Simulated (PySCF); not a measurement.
**AtC+: from the state search to spectroscopic constants**

Aim: find the lowest electronic state of AtC+, scan its bond at several levels of theory, and get bond length, wavenumber and dissociation energy from each curve.

The runs use PySCF 2.14.0; At def2-SVPD with ECP60, C def2-SVPD, scalar-relativistic core potentials.

## (1) Set-up

Settings of the job:

```
atoms                         : At, C
charge                        : 1
basis                         : At def2-SVPD with ECP60, C def2-SVPD
Hamiltonian                   : scalar-relativistic core potentials
basis functions               : 55
electrons treated             : 30
masses in u                   : 209.9871, 12.0000
levels                        : PBE0, PBE, r²SCAN, revPBE, M06, M06-L, HSE06, HF, MP2, SCS-MP2, CCSD, CCSD(T)
grid                          : 80 radial by 434 angular points
occupations                   : held fixed by the projection of orbital angular momentum
dissociation limit            : At+ + C, each in its ground configuration
starting distance in angstrom : 2.235
values of 2S to try           : 0, 2, 4
```

Run with:

```console
$ OMP_NUM_THREADS=1 python dia.py task.json out
```

After the search, every level is run at each distance in turn; below they are sorted by level.

## (2) Search for the lowest state

Unrestricted PBE0 solutions at 2.235 Å, counted from the lowest. The search isn't exhaustive.

```tsv
2Ms+1	unpaired	term	E (eV)	⟨S²⟩	⟨Lz²⟩	μ (D)
1	none	¹Σ⁺	0.00	0.00	0.00	1.17
3	π ↑↑	not assigned	1.45	2.01	2.01	0.40
3	σ ↑, π ↑	³Π	1.58	2.16	1.01	1.65
3	π ↑↑	not assigned	1.75	2.01	2.01	0.68
1	π ↑↓	not assigned	1.79	1.01	2.01	0.76
1	σ ↓, π ↑	not assigned	2.15	1.03	1.03	1.61
```

6 of 14 solutions are listed, lowest first.

A term symbol stands only where ⟨S²⟩ and ⟨Lz²⟩ are near those of a pure state. A positive dipole points from At to C; in an ion it is taken about the centre of mass and does not tell which atom is negative.

Followed over a short scan are these candidates:

```tsv
2Ms+1	unpaired	R at minimum (Å)	energy at minimum (eV)
1	none	2.01	0.00
3	σ ↑, π ↑	2.04	1.78
3	π ↑↑	2.31	1.89
5	σ ↑, π ↑↑↑	2.23	3.29
```

The search made 18 SCF attempts at the starting distance; with the short scans it took 18 s of wall time (1 thread of Arm Neoverse V1, shared host).

## (3) PBE0 along the bond

State followed: ¹Σ⁺ (singlet), closed shell. The scan is laid around 2.011 Å.

The SCF at the reference distance, 2.011 Å, printed:

```text
******** <class 'pyscf.dft.uks_symm.SymAdaptedUKS'> ********
method = SymAdaptedUKS
initial guess = minao
damping factor = 0
level_shift factor = 0
DIIS = <class 'pyscf.scf.diis.CDIIS'>
diis_start_cycle = 1
diis_space = 10
diis_damp = 0
SCF conv_tol = 1e-09
SCF conv_tol_grad = None
SCF max_cycles = 60
direct_scf = False
max_memory 909 MB (current use 317 MB)
number electrons alpha = 15  beta = 15
XC library pyscf.dft.libxc version 7.0.0
    S. Lehtola, C. Steigemann, M. J.T. Oliveira, and M. A.L. Marques.,  SoftwareX 7, 1–5 (2018)
XC functionals = PBE0
    C. Adamo and V. Barone.,  J. Chem. Phys. 110, 6158 (1999)
    M. Ernzerhof and G. E. Scuseria.,  J. Chem. Phys. 110, 5029 (1999)
small_rho_cutoff = 0
Overwritten attributes  get_k get_occ get_hcore get_j get_jk  of <class 'pyscf.dft.uks_symm.SymAdaptedUKS'>
<class 'pyscf.dft.uks_symm.SymAdaptedUKS'> does not have attributes  refdm
Set gradient conv threshold to 3.16228e-05
init E= -300.051535592586
cycle= 1 E= -300.01648934093  delta_E= 0.035  |g|= 0.0503  |ddm|= 0.0892
cycle= 2 E= -299.999987943391  delta_E= 0.0165  |g|= 0.159  |ddm|= 0.248
cycle= 3 E= -300.018189827966  delta_E= -0.0182  |g|= 0.00914  |ddm|= 0.186
cycle= 4 E= -300.018245441491  delta_E= -5.56e-05  |g|= 0.000676  |ddm|= 0.0129
cycle= 5 E= -300.01824552553  delta_E= -8.4e-08  |g|= 0.000341  |ddm|= 0.000998
cycle= 6 E= -300.01824560952  delta_E= -8.4e-08  |g|= 1.62e-05  |ddm|= 0.000408
cycle= 7 E= -300.018245609632  delta_E= -1.13e-10  |g|= 1.08e-05  |ddm|= 3.42e-05
Extra cycle  E= -300.01824560868  delta_E= 9.52e-10  |g|= 3.88e-05  |ddm|= 5.25e-05
converged SCF energy = -300.01824560868  <S^2> = -3.7303494e-14  2S+1 = 1
```

The curve and what changes along it:

```tsv
R (Å)	E (eV)	μ (D)	Mulliken charge of At (e)	Mayer bond order	⟨S²⟩	HOMO (eV)	LUMO (eV)
1.7295	1.5097	-1.55	1.17	2.45	0.00	-15.14	-9.86
1.8099	0.6691	-1.15	1.12	2.42	0.00	-15.37	-10.06
1.8903	0.2077	-0.73	1.07	2.40	0.00	-15.57	-10.25
1.9507	0.0446	-0.40	1.04	2.39	0.00	-15.70	-10.39
2.0110	0.0000	-0.07	1.01	2.38	0.00	-15.80	-10.53
2.0713	0.0463	0.27	0.98	2.36	0.00	-15.74	-10.66
2.1518	0.2131	0.71	0.94	2.34	0.00	-15.49	-10.83
2.2523	0.5361	1.26	0.89	2.32	0.00	-15.22	-11.02
2.3730	1.0220	1.90	0.83	2.28	0.00	-14.92	-11.22
2.5339	1.7373	2.71	0.76	2.22	0.00	-14.58	-11.45
```

Constants from the curve: Re = 2.008 Å, ωe = 778 cm⁻¹, ωexe = 2.91 cm⁻¹, αe = 0.00204 cm⁻¹, Be = 0.3684 cm⁻¹, De = 4.13 eV, μ = -0.08 D.

Orbitals nearest the gap at 2.011 Å:

```tsv
spin	orbital	ε (eV)	filled	made of
both	σ	-30.53	yes	At s 80 %, C s 13 %
both	σ	-23.08	yes	C s 63 %, At p 18 %, At s 17 %
both	π	-15.94	yes	At p 74 %, C p 23 %
both	π	-15.94	yes	At p 74 %, C p 23 %
both	σ	-15.80	yes	C p 42 %, At p 33 %, C s 24 %
both	π	-10.53	no	C p 72 %, At p 24 %
both	π	-10.53	no	C p 72 %, At p 24 %
both	σ	-7.00	no	At p 50 %, C p 34 %, At d 14 %
```

Polarisability there: 54.9 bohr³ along the bond, 29.8 across it.

## (4) Fields at the reference distance

Orbitals, density, ELF and potential are computed afterwards from the orbital file.

Frontier orbitals at PBE0, with the share of their density that lies nearest to each atom:

```tsv
orbital	energy (eV)	lies on
HOMO	-15.80	C2 71 %; At1 29 %
LUMO	-10.53	C2 71 %; At1 29 %
```

ELF in a plane through or near 2 of the atoms.

Ten even steps from ' ' (0.00) to '@' (0.99):
```
                                                        
              ..::::::::::::..                          
          ..::--==========--::..                        
        ..::--++++******++==--::..  ........            
        ..--==************++==::......::::::..          
      ..::==**####********++==------++++**++++--        
    ....--******++======++++++++++**##%%%%%%%%**--..    
    ..::++****======++==--==++##****%%@@@@@@@@%%**--    
    ..--++**++==**##****----++%%++::++%%@@@@@@@@%%**    
    ..--++**====##--  **++--++%%==##==**@@@@@@@@%%##..  
    ..--++**====##--  **++--++%%==##==**@@@@@@@@%%##..  
    ..--++**++==**######----++%%++..==%%@@@@@@@@%%**    
    ..::++****======++==--==++##****%%@@@@@@@@%%**--    
    ....--**##**++======++++++++++**##%%%%%%%%**--..    
      ..::==**####********++==------++++**++++--        
        ..--==************++==::......::::::..          
        ..::--++++******++==--::..  ........            
          ..::--==========--::..                        
              ..::::::::::::..                          
                                                        
```
The map spans 7.2 Å across and 5.2 Å up, centred on the molecule. Atoms in the plane (x, y in Å): At1 (-1.0, 0.0), C2 (1.0, 0.0).

On the surface of density 0.002 e/bohr³ the electrostatic potential runs from 4.14 V near C2 to 7.80 V near At1.

Core electrons inside the core potentials are missing from the density.

## (5) Excited determinants

State 2: ³Π (triplet), unpaired electrons σ ↑, π ↑, an excited solution.

Log of the SCF at 2.011 Å:

```text
[... 13 set-up lines left out, the same as in an earlier log ...]
max_memory 909 MB (current use 372 MB)
number electrons alpha = 16  beta = 14
[... 7 set-up lines left out, the same as in an earlier log ...]
init E= -299.98552184254
cycle= 1 E= -299.952380347319  delta_E= 0.0331  |g|= 0.0165  |ddm|= 0.0733
cycle= 2 E= -299.952188973395  delta_E= 0.000191  |g|= 0.0242  |ddm|= 0.0581
cycle= 3 E= -299.952539471144  delta_E= -0.00035  |g|= 0.00939  |ddm|= 0.0401
cycle= 4 E= -299.952604487225  delta_E= -6.5e-05  |g|= 0.000752  |ddm|= 0.0119
cycle= 5 E= -299.952605844184  delta_E= -1.36e-06  |g|= 0.000272  |ddm|= 0.0025
cycle= 6 E= -299.95260622348  delta_E= -3.79e-07  |g|= 0.000198  |ddm|= 0.00162
cycle= 7 E= -299.952606389001  delta_E= -1.66e-07  |g|= 0.000104  |ddm|= 0.00103
cycle= 8 E= -299.952606485818  delta_E= -9.68e-08  |g|= 2.54e-05  |ddm|= 0.00138
cycle= 9 E= -299.95260648907  delta_E= -3.25e-09  |g|= 2.88e-06  |ddm|= 0.000264
cycle= 10 E= -299.952606489097  delta_E= -2.76e-11  |g|= 6.85e-07  |ddm|= 2.02e-05
Extra cycle  E= -299.952606489096  delta_E= 1.08e-12  |g|= 1.22e-06  |ddm|= 2.79e-06
converged SCF energy = -299.952606489096  <S^2> = 2.1142678  2S+1 = 3.0752351
```

Re = 2.034 Å, ωe = 683 cm⁻¹, ωexe = 4.94 cm⁻¹, αe = 0.00297 cm⁻¹, Be = 0.3590 cm⁻¹, μ = 1.12 D. Its minimum lies 1.78 eV above that of the lowest state.

State 3: triplet, unpaired electrons π ↑↑, an excited solution.

Output of the SCF at 2.011 Å:

```text
[... 22 set-up lines left out, the same as in an earlier log ...]
init E= -299.938407824816
cycle= 1 E= -299.924362844657  delta_E= 0.014  |g|= 0.0381  |ddm|= 0.0926
cycle= 2 E= -299.921870769912  delta_E= 0.00249  |g|= 0.0681  |ddm|= 0.176
cycle= 3 E= -299.925495597454  delta_E= -0.00362  |g|= 0.00341  |ddm|= 0.106
cycle= 4 E= -299.925503012792  delta_E= -7.42e-06  |g|= 0.000352  |ddm|= 0.00653
cycle= 5 E= -299.925503074409  delta_E= -6.16e-08  |g|= 0.000106  |ddm|= 0.00074
cycle= 6 E= -299.925503084058  delta_E= -9.65e-09  |g|= 1.37e-05  |ddm|= 0.000205
cycle= 7 E= -299.925503084459  delta_E= -4e-10  |g|= 3.99e-06  |ddm|= 5.62e-05
Extra cycle  E= -299.925503084497  delta_E= -3.85e-11  |g|= 3.73e-06  |ddm|= 1.71e-05
converged SCF energy = -299.925503084497  <S^2> = 2.0055037  2S+1 = 3.0036669
```

Re = 2.310 Å, ωe = 466 cm⁻¹; the determinant mixes terms (⟨S²⟩ = 2.01, ⟨Lz²⟩ = 2.01), so these belong to no real state. Its minimum lies 1.90 eV above that of the lowest state.

State 4: ⁵Π (quintet), unpaired electrons σ ↑, π ↑↑↑, an excited solution.

Log of the SCF at 2.011 Å:

```text
[... 14 set-up lines left out, the same as in an earlier log ...]
number electrons alpha = 17  beta = 13
[... 7 set-up lines left out, the same as in an earlier log ...]
init E= -299.902130544237
cycle= 1 E= -299.884413519842  delta_E= 0.0177  |g|= 0.0106  |ddm|= 0.0646
cycle= 2 E= -299.88448648435  delta_E= -7.3e-05  |g|= 0.00572  |ddm|= 0.028
cycle= 3 E= -299.8845071701  delta_E= -2.07e-05  |g|= 0.0015  |ddm|= 0.0119
cycle= 4 E= -299.884508882966  delta_E= -1.71e-06  |g|= 0.00061  |ddm|= 0.003
cycle= 5 E= -299.884509399044  delta_E= -5.16e-07  |g|= 0.00019  |ddm|= 0.00164
cycle= 6 E= -299.88450944715  delta_E= -4.81e-08  |g|= 3.37e-05  |ddm|= 0.000562
cycle= 7 E= -299.88450944914  delta_E= -1.99e-09  |g|= 5.05e-06  |ddm|= 0.000108
cycle= 8 E= -299.8845094492  delta_E= -6e-11  |g|= 9.09e-07  |ddm|= 2.25e-05
Extra cycle  E= -299.8845094492  delta_E= -5.12e-13  |g|= 6.77e-07  |ddm|= 2.63e-06
converged SCF energy = -299.8845094492  <S^2> = 6.0041277  2S+1 = 5.0016508
```

Re = 2.219 Å, ωe = 508 cm⁻¹, ωexe = 6.33 cm⁻¹, αe = 0.00341 cm⁻¹, Be = 0.3016 cm⁻¹, μ = 0.16 D. Its minimum lies 3.30 eV above that of the lowest state.

Energy (eV) from the lowest point of the lowest state:

```tsv
R (Å)	lowest	state 2	state 3	state 4
1.730	1.510	3.363	5.652	6.492
1.810	0.669	2.517	4.320	5.216
1.890	0.208	2.041	3.390	4.365
1.951	0.045	1.859	2.890	3.933
2.011	0.000	1.786	2.524	3.639
2.071	0.046	1.793	2.262	3.451
2.152	0.213	1.891	2.041	3.324
2.252	0.536	2.097	1.915	3.302
2.373	1.022	2.401	1.915	3.392
2.534	1.737	2.810	2.068	3.584
```

## (6) PBE

The SCF at the reference distance, 2.011 Å, printed:

```text
[... 17 set-up lines left out, the same as in an earlier log ...]
XC functionals = PBE
    J. P. Perdew, K. Burke, and M. Ernzerhof.,  Phys. Rev. Lett. 77, 3865 (1996)
    J. P. Perdew, K. Burke, and M. Ernzerhof.,  Phys. Rev. Lett. 78, 1396 (1997)
    J. P. Perdew, K. Burke, and M. Ernzerhof.,  Phys. Rev. Lett. 77, 3865 (1996)
    J. P. Perdew, K. Burke, and M. Ernzerhof.,  Phys. Rev. Lett. 78, 1396 (1997)
[... 2 set-up lines left out, the same as in an earlier log ...]
init E= -300.046657991009
cycle= 1 E= -300.036333120064  delta_E= 0.0103  |g|= 0.138  |ddm|= 0.224
cycle= 2 E= -299.800109024702  delta_E= 0.236  |g|= 0.532  |ddm|= 0.804
cycle= 3 E= -300.044451422635  delta_E= -0.244  |g|= 0.079  |ddm|= 0.754
cycle= 4 E= -300.047686517229  delta_E= -0.00324  |g|= 0.0376  |ddm|= 0.0459
cycle= 5 E= -300.048611386939  delta_E= -0.000925  |g|= 0.00224  |ddm|= 0.0359
cycle= 6 E= -300.048614656679  delta_E= -3.27e-06  |g|= 0.000606  |ddm|= 0.00256
cycle= 7 E= -300.048614903822  delta_E= -2.47e-07  |g|= 3.16e-05  |ddm|= 0.000772
cycle= 8 E= -300.048614904174  delta_E= -3.51e-10  |g|= 1.88e-05  |ddm|= 8.26e-05
Extra cycle  E= -300.048614894327  delta_E= 9.85e-09  |g|= 0.000122  |ddm|= 0.000141
converged SCF energy = -300.048614894327  <S^2> = -3.1974423e-14  2S+1 = 1
```

Re = 2.037 Å, ωe = 730 cm⁻¹, ωexe = 3.00 cm⁻¹, αe = 0.00212 cm⁻¹, Be = 0.3578 cm⁻¹, De = 4.94 eV, μ = -0.06 D.

## (7) r²SCAN (meta-GGA)

Log of the SCF at 2.011 Å:

```text
[... 13 set-up lines left out, the same as in an earlier log ...]
max_memory 909 MB (current use 373 MB)
[... 3 set-up lines left out, the same as in an earlier log ...]
XC functionals = R2SCAN
    J. W. Furness, A. D. Kaplan, J. Ning, J. P. Perdew, and J. Sun.,  J. Phys. Chem. Lett. 11, 8208-8215 (2020)
    J. W. Furness, A. D. Kaplan, J. Ning, J. P. Perdew, and J. Sun.,  J. Phys. Chem. Lett. 11, 9248-9248 (2020)
    J. W. Furness, A. D. Kaplan, J. Ning, J. P. Perdew, and J. Sun.,  J. Phys. Chem. Lett. 11, 8208-8215 (2020)
    J. W. Furness, A. D. Kaplan, J. Ning, J. P. Perdew, and J. Sun.,  J. Phys. Chem. Lett. 11, 9248-9248 (2020)
[... 2 set-up lines left out, the same as in an earlier log ...]
init E= -300.154865703704
cycle= 1 E= -300.154066377747  delta_E= 0.000799  |g|= 0.047  |ddm|= 0.0931
cycle= 2 E= -300.120440959585  delta_E= 0.0336  |g|= 0.216  |ddm|= 0.291
cycle= 3 E= -300.155415487905  delta_E= -0.035  |g|= 0.0122  |ddm|= 0.255
cycle= 4 E= -300.155510300138  delta_E= -9.48e-05  |g|= 0.00394  |ddm|= 0.00892
cycle= 5 E= -300.155520813934  delta_E= -1.05e-05  |g|= 0.000242  |ddm|= 0.00427
cycle= 6 E= -300.155520852447  delta_E= -3.85e-08  |g|= 2.22e-05  |ddm|= 0.00032
cycle= 7 E= -300.155520852779  delta_E= -3.32e-10  |g|= 2.23e-06  |ddm|= 2.82e-05
Extra cycle  E= -300.155520852699  delta_E= 7.95e-11  |g|= 1.1e-05  |ddm|= 1.44e-05
converged SCF energy = -300.155520852699  <S^2> = -3.375078e-14  2S+1 = 1
```

Re = 2.025 Å, ωe = 752 cm⁻¹, ωexe = 2.97 cm⁻¹, αe = 0.00209 cm⁻¹, Be = 0.3622 cm⁻¹, De = 4.17 eV, μ = -0.06 D.

(Continued in part 2 of 2.)
